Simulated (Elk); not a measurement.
Something may be wrong with this Elk 11.2.3 (patched build) calculation of La3H.

The input elk.in:

```
tasks
  0
  21
  10

xctype
  3

rgkmax
  8.0

gmaxvr
  14.0

lmaxapw
  9

lmaxo
  8

nrmtscf
  1.5

nempty
  0

epspot
  1e-06

epsengy
  1e-05

maxscl
  60

stype
  3

swidth
  0.001837466

wplot
  200 100 1
  -0.6 0.5

plot1d
  10 80
  0.0 0.0 0.0
  0.5 0.0 0.5
  0.5 0.25 0.75
  0.375 0.375 0.75
  0.0 0.0 0.0
  0.5 0.5 0.5
  0.625 0.25 0.625
  0.5 0.25 0.75
  0.5 0.5 0.5
  0.375 0.375 0.75

sppath
  './'

avec
  0.00000000000 7.26915279181 7.26915279181
  7.26915279181 0.00000000000 7.26915279181
  7.26915279181 7.26915279181 0.00000000000

atoms
  2
  'La.in'
  3
  0.2500000000 0.2500000000 0.2500000000   0.000 0.000 0.000
  0.7500000000 0.7500000000 0.7500000000   0.000 0.000 0.000
  0.5000000000 0.5000000000 0.5000000000   0.000 0.000 0.000
  'H.in'
  1
  0.0000000000 0.0000000000 0.0000000000   0.000 0.000 0.000

ngridk
  5 5 5
```

The input La.in:

```
 'La'                                       : spsymb
 'lanthanum'                                : spname
  -57.0000                                  : spzn
   253209.2366                              : spmass
  0.264906E-06    2.8000    51.9000    700    : rminsp, rmt, rmaxsp, nrmt
  19                                        : nstsp
   1   0   1   2.00000  T                   : nsp, lsp, ksp, occsp, spcore
   2   0   1   2.00000  T
   2   1   1   2.00000  T
   2   1   2   4.00000  T
   3   0   1   2.00000  T
   3   1   1   2.00000  T
   3   1   2   4.00000  T
   3   2   2   4.00000  T
   3   2   3   6.00000  T
   4   0   1   2.00000  T
   4   1   1   2.00000  T
   4   1   2   4.00000  T
   4   2   2   4.00000  T
   4   2   3   6.00000  T
   5   0   1   2.00000  F
   5   1   1   2.00000  F
   5   1   2   4.00000  F
   5   2   2   1.00000  F
   6   0   1   2.00000  F
   1                                        : apword
    0.1500   0  F                           : apwe0, apwdm, apwve
   0                                        : nlx
  6    : nlorb
   0   2                                    : lorbl, lorbord
    0.1500   0  F                           : lorbe0, lorbdm, lorbve
    0.1500   1  F
   1   2                                    : lorbl, lorbord
    0.1500   0  F                           : lorbe0, lorbdm, lorbve
    0.1500   1  F
   2   2                                    : lorbl, lorbord
    0.1500   0  F                           : lorbe0, lorbdm, lorbve
    0.1500   1  F
   0   2                                    : lorbl, lorbord
    0.1500   0  F                           : lorbe0, lorbdm, lorbve
   -1.4321   0  T
   1   2                                    : lorbl, lorbord
    0.1500   0  F                           : lorbe0, lorbdm, lorbve
   -0.7953   0  T
   3   2
    0.5000   0  F
    0.5000   1  F
```

H.in

```
 'H'                                        : spsymb
 'hydrogen'                                 : spname
  -1.00000                                  : spzn
   1837.362221                              : spmass
  0.200000E-05    1.4000    39.2132    200    : rminsp, rmt, rmaxsp, nrmt
   1                                        : nstsp
   1   0   1   1.00000  F                   : nsp, lsp, ksp, occsp, spcore
   1                                        : apword
    0.1500   0  F                           : apwe0, apwdm, apwve
   0                                        : nlx
   2                                        : nlorb
   0   2                                    : lorbl, lorbord
    0.1500   0  F                           : lorbe0, lorbdm, lorbve
    0.1500   1  F
   1   2                                    : lorbl, lorbord
    0.1500   0  F                           : lorbe0, lorbdm, lorbve
    0.1500   1  F
```

Potentials or basis: APW+lo.

The run is started by

```bash
$ OMP_NUM_THREADS=4 elk
```

Output:

```text
┌─────────────────────────────────┐
│ Elk code version 11.2.3 started │
└─────────────────────────────────┘

Error(readinput): nempty <= 0 :    0.000000000
```

How did it end, and where is the flaw?

The input was rejected before any iteration. The input holds a flaw that was put in on purpose: no empty states (nempty = 0).

A sound run on the same cell differs in these lines of the main input:
```diff
@@ -25 +25 @@
-  0
+  8
@@ -34 +34 @@
-  60
+  120
```
